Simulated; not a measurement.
# Cr: a trial structure relaxed, part 2 of 2

Aim: relax Cr from this start, dhcp type (P6_3/mmc, No. 194), and see where it ends.

DFT PBE, scalar-relativistic, plane waves, PAW. The steps go on from the part before.

### Step 4. The relaxation

The input, input.yaml:

```yaml
crystal:
  lattice:
    - [2.4987951132, 0.0, 0.0]
    - [-1.2493975566, 2.1640200469, 0.0]
    - [0.0, 0.0, 8.8014887265]
  atoms:
    - { symbol: Cr, position: [0.0, 0.0, 0.0] }
    - { symbol: Cr, position: [0.0, 0.0, 0.5] }
    - { symbol: Cr, position: [0.3333333333, 0.6666666667, 0.75] }
    - { symbol: Cr, position: [0.6666666667, 0.3333333333, 0.25] }
basis:
  ecutwfc: 420
kpoints:
  mp_grid: { grid: [21, 21, 6] }
hamiltonian:
  xc: pbe
scf:
  occupations: { method: gaussian, width: 0.1 }
output:
  forces: true
  stress: true
  eigenvalues: true
relax:
  adjacent_minimum: "off"
  f_tol: 0.01
  max_steps: 80
  cell: { stress_tol: 0.05 }
```

Log, shortened:

```text
Warning: RAYON_NUM_THREADS=1 ignored (pool sized by the plan → 1); use --threads N
[...]
Pseudopotentials: kind: paw
Pseudopotential: Cr, paw, valence charge 14, recommended cutoff 420 eV (normal), Cr.paw
Functional definition: PBE
[...]
Crystal: 4 atoms, lattice volume = 47.594 Å³
Basis set: ecut = 420 eV, 947 PW (Γ), exchange–correlation on 36×36×120 points (8 copies of the dense FFT grid, shifted against one another)
Bands: 34, of which v1, the nominal top of the filled ones, is band 28 counted from 1 (27 counted from 0)
Symmetry: 24 space group operations
Space group: P63/mmc (ITA 194), of the structure as read, at distance tolerance 3.6e-5 Å
k-points: 192 of 2646
[...]
SCF iter   1: F=—  HF=-13509.384222 eV  |F-HF|=—  |Δ(HF+E_count)|=         —  Δρ=7.19e-3  dr2=2.06e-2  ethr=1.77e-3  ⟨swp⟩=3.2  Hψ=18468  notcnv=0
[...]
        0.035654      -0.000000       0.000000
       -0.000000       0.035654      -0.000000
        0.000000      -0.000000       0.029188
  P = ⅓ Tr σ = 0.0335 GPa (0.335 kbar)
--- Band table (eV; the first three rows and the last of 192) ---
[...]
--- Relaxed structure (3 steps of the walk, 3 accepted, 1 SCFs on fresh bases) ---
  F+E_penalty+E_count = -13509.38152506 eV   max|allowed force component| = 2.862e-17 eV/Å   (the final SCF, on the basis selected at the relaxed cell)
  cell:  # Å, volume = 47.5891 Å³
    - [2.4971888356562535, -2.655941108857499e-34, -2.54714787144213e-20]
    - [-1.2485944178281267, 2.1626289697251995, 1.273573935721065e-20]
    - [-8.971801312045843e-20, 0.0, 8.811995154929871]
  atoms:
    - { symbol: Cr, position: [2.0415528737820972e-35, 2.2365329197098727e-35, 2.8480882962232213e-37] }
    - { symbol: Cr, position: [3.912045199536573e-35, 2.2365329197098727e-35, 0.49999999999999994] }
    - { symbol: Cr, position: [0.33333333333333326, 0.6666666666666666, 0.7499999999999999] }
    - { symbol: Cr, position: [0.6666666666666667, 0.33333333333333326, 0.24999999999999997] }
```

Wall time 38 s (1 thread of an x86-64 CPU, shared host); peak memory 0.58 GiB.

Step by step:

| step | energy from step 1 (eV/cell) | largest force component (eV/Å) | pressure (GPa) | volume (Å³) |
| --- | --- | --- | --- | --- |
| 1 | 0.0000 | 0.0000 | -0.02 | 47.59 |
| 2 | -0.0001 | 0.0000 | -0.04 | 47.60 |
| 3 | -0.0001 | 0.0000 | 0.03 | 47.59 |
| 4 | -0.0001 | 0.0000 | 0.03 | 47.59 |

Step 1 is the start. Step 4 repeats the geometry before it on a plane-wave basis chosen anew for that cell, so its energy need not be comparable with the rows above.

|  | before | after | change |
| --- | --- | --- | --- |
| a (Å) | 2.499 | 2.497 | -0.1 % |
| b (Å) | 2.499 | 2.497 | -0.1 % |
| c (Å) | 8.801 | 8.812 | +0.1 % |
| volume (Å³/atom) | 11.90 | 11.90 | 0.0 % |
| shortest distance (Å) | 2.499 | 2.497 | -0.1 % |
| space group (0.01 Å) | P6_3/mmc | P6_3/mmc | same |

The run keeps the 24 symmetry operations of the start, so it could not have lowered the symmetry.

### Step 5. Results

The summary covers parts 1 to 2. Changes of volume or cell count from the first structure of part 1.

```
       quantity                                                                       value
           cell  a = 2.497 Å, b = 2.497 Å, c = 8.812 Å, α = 90.00°, β = 90.00°, γ = 120.00°
    space group                                                          P6_3/mmc (No. 194)
         volume                                                               11.90 Å³/atom
gap on the mesh                                                                none (metal)
```

The space group stayed P6_3/mmc, and from the first guess the volume went from 14.00 to 11.90 Å³/atom. 
